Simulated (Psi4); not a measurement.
# HF/3-21G run of AgCl (silver chloride)

What is the vertical singlet–triplet gap of AgCl (silver chloride) at HF/3-21G? 

The results are computed with Psi4 1.11.

1 further run of the same task is left out (set aside as unsound or not needed).

**1. Starting point**

The species is AgCl (2 atoms), meant as a singlet with charge 0. As SMILES, `[Cl][Ag]`. The shape is that of a PBE0-D4/def2-TZVP optimisation.

Bond lengths: Cl1–Ag2 2.286 Å.

**2. The energy at HF/3-21G**

The input, job.json:

```json
{
  "schema_name": "qcschema_input",
  "schema_version": 1,
  "molecule": {
    "schema_name": "qcschema_molecule",
    "schema_version": 2,
    "symbols": ["Cl", "Ag"],
    "geometry": [1.86629352, -0.71337161, 0.92785553, -1.8105466, 0.59979907, -0.92029662],
    "molecular_charge": 0,
    "molecular_multiplicity": 1,
    "fix_symmetry": "c1"
  },
  "driver": "energy",
  "model": {
    "method": "hf",
    "basis": "3-21G"
  },
  "keywords": {
    "puream": true,
    "e_convergence": 1e-09,
    "d_convergence": 1e-08,
    "scf_type": "pk",
    "scf_properties": ["MAYER_INDICES", "WIBERG_LOWDIN_INDICES", "DIPOLE"]
  }
}
```

On the command line:

```
psi4 --qcschema job.json -n 1 --memory 1600MB
```

stdout:

```text
[...]
  Running in c1 symmetry.
[...]
  Nuclear repulsion =  184.969379783510789
[...]
  Multiplicity = 1
[...]
  Nalpha       = 32
  Nbeta        = 32
[...]
    Number of basis functions: 49
[...]
   @RHF iter   1: -5629.85595250417282   -2.27972e+00   3.32315e-02 ADIIS/DIIS
[...]
   @RHF iter  11: -5630.85059103493950   -2.09184e-11   8.08770e-09 DIIS
[...]
    Orbital Energies [Eh]
    ---------------------
    Doubly Occupied:
       1A   -908.409366     2A   -134.399165     3A   -124.406490
       4A   -124.406490     5A   -124.405453     6A   -103.994598
       7A    -25.939810     8A    -21.645994     9A    -21.645994
      10A    -21.643343    11A    -14.705061    12A    -14.705061
      13A    -14.702710    14A    -14.702710    15A    -14.701193
      16A    -10.385910    17A     -7.848893    18A     -7.846832
      19A     -7.846832    20A     -4.020152    21A     -2.601721
      22A     -2.597968    23A     -2.597968    24A     -0.970358
      25A     -0.573370    26A     -0.569303    27A     -0.569303
      28A     -0.561484    29A     -0.561484    30A     -0.369885
      31A     -0.365289    32A     -0.365289
[...]
  @RHF Final Energy: -5630.85059103493950
   => Energetics <=
    Nuclear Repulsion Energy =            184.9693797835107887
    One-Electron Energy =               -8161.5089852537976185
    Two-Electron Energy =                2345.6890144353474170
    Total Energy =                      -5630.8505910349394981
[...]
 Multipole Moments:
 ------------------------------------------------------------------------------------
     Multipole            Electronic (a.u.)      Nuclear  (a.u.)        Total (a.u.)
 ------------------------------------------------------------------------------------
 L = 1.  Multiply by 2.5417464519 to convert [e a0] to [Debye]
 Dipole X            :          0.0000000            0.0000000            0.0000000
 Dipole Y            :          0.0000000           -0.0000000            0.0000000
 Dipole Z            :         -8.5678613            5.2932230           -3.2746382
 Magnitude           :                                                    3.2746382
[...]
```

The result, in JSON:

```text
{
 "driver": "energy",
 "model": {
  "method": "hf",
  "basis": "3-21G"
 },
 "success": true,
 "return_result": -5630.8505910349395,
 "properties": {
  "calcinfo_nbasis": 49,
  "calcinfo_nmo": 49,
  "calcinfo_nalpha": 32,
  "calcinfo_nbeta": 32,
  "calcinfo_natom": 2,
  "nuclear_repulsion_energy": 184.9693797835108,
  "return_energy": -5630.8505910349395,
  "scf_one_electron_energy": -8161.508985253798,
  "scf_two_electron_energy": 2345.6890144353474,
  "scf_dipole_moment": [6.008431783664649e-13, 3.028584002646561e-15, -3.2746382368939013],
  "scf_total_energy": -5630.8505910349395,
  "scf_iterations": 11
 }
}
```

Run time: 1.7 s. Hardware: 1 thread of AMD EPYC 7R43 (Zen 3), shared host; peak memory 0.19 GiB.

**3. The triplet, same level**

The input, run.py:

```python
import psi4

psi4.set_memory(1600000000)
psi4.set_num_threads(1)
psi4.set_output_file('output.dat', False)

geom = psi4.geometry("""
0 3
Cl     0.987600    -0.377500     0.491000
Ag    -0.958100     0.317400    -0.487000
symmetry c1
""")

psi4.set_options({
    'reference': 'uhf',
    'puream': True,
    'e_convergence': 1e-09,
    'd_convergence': 1e-08,
    'scf_type': 'pk',
    'maxiter': 100,
})

result, w = psi4.energy('scf/3-21G', molecule=geom, return_wfn=True)
print(f'scf/3-21G energy: {result:.10f} Eh')
```

On the command line:

```
python run.py
```

output.dat:

```text
[...]
  Running in c1 symmetry.
[...]
  Nuclear repulsion =  184.969379627146964
[...]
  Multiplicity = 3
[...]
  Nalpha       = 33
  Nbeta        = 31
[...]
    Number of basis functions: 49
[...]
   @UHF iter   1: -5629.51524993547628   -1.93902e+00   3.48264e-02 ADIIS/DIIS
[...]
   @UHF iter  14: -5630.71754556838005   -5.45697e-12   3.89449e-09 DIIS
[...]
   @S^2 Observed:                2.003199175E+00
[...]
    Orbital Energies [Eh]
    ---------------------
    Alpha Occupied:
       1A   -908.380347     2A   -134.370878     3A   -124.377810
       4A   -124.377430     5A   -124.376941     6A   -104.211308
       7A    -25.911225     8A    -21.617160     9A    -21.615157
      10A    -21.615072    11A    -14.674871    12A    -14.674694
      13A    -14.674444    14A    -14.672670    15A    -14.672576
      16A    -10.604494    17A     -8.084663    18A     -8.062070
      19A     -8.059696    20A     -3.993181    21A     -2.575144
      22A     -2.569210    23A     -2.565204    24A     -1.203566
      25A     -0.636892    26A     -0.631481    27A     -0.587197
      28A     -0.529800    29A     -0.529775    30A     -0.526996
      31A     -0.512179    32A     -0.483890    33A     -0.185565
[...]
  @UHF Final Energy: -5630.71754556838005
   => Energetics <=
    Nuclear Repulsion Energy =            184.9693796271469637
    One-Electron Energy =               -8159.4230277736496646
    Two-Electron Energy =                2343.7361025781233366
    Total Energy =                      -5630.7175455683791370
  UHF NO Occupations:
  HONO-2 :   31  A 1.9992777
  HONO-1 :   32  A 1.0000000
[...]
 Multipole Moments:
 ------------------------------------------------------------------------------------
     Multipole            Electronic (a.u.)      Nuclear  (a.u.)        Total (a.u.)
 ------------------------------------------------------------------------------------
 L = 1.  Multiply by 2.5417464519 to convert [e a0] to [Debye]
 Dipole X            :          0.0000000           -0.0000000            0.0000000
 Dipole Y            :          0.0000000            0.0000000            0.0000000
 Dipole Z            :         -3.9914261            5.2932230            1.3017969
 Magnitude           :                                                    1.3017969
[...]
```

On the terminal:

```text
scf/3-21G energy: -5630.7175455684 Eh
```

It took 1.8 s on 1 thread of AMD EPYC 7R43 (Zen 3), shared host; peak memory 0.19 GiB.

**4. Results**

At HF/3-21G:

```
                                        quantity           value
                           singlet: total energy  -5630.85059 Eh
                          singlet: dipole moment          8.32 D
                            singlet: HOMO energy        -9.94 eV
                            singlet: LUMO energy        -0.44 eV
                          singlet: HOMO–LUMO gap         9.50 eV
                           triplet: total energy  -5630.71755 Eh
                          triplet: dipole moment          3.31 D
     triplet: HOMO energy (highest over α and β)        -5.05 eV
      triplet: LUMO energy (lowest over α and β)        -2.79 eV
                                   triplet: ⟨S²⟩           2.003
vertical energy of the triplet above the singlet        3.620 eV
```

What this shows: At this shape the triplet lies 3.62 eV (349 kJ/mol) above the singlet. Relativity is left out (singlet) although the molecule holds a heavy atom. Relativity is left out (triplet) although the molecule holds a heavy atom.
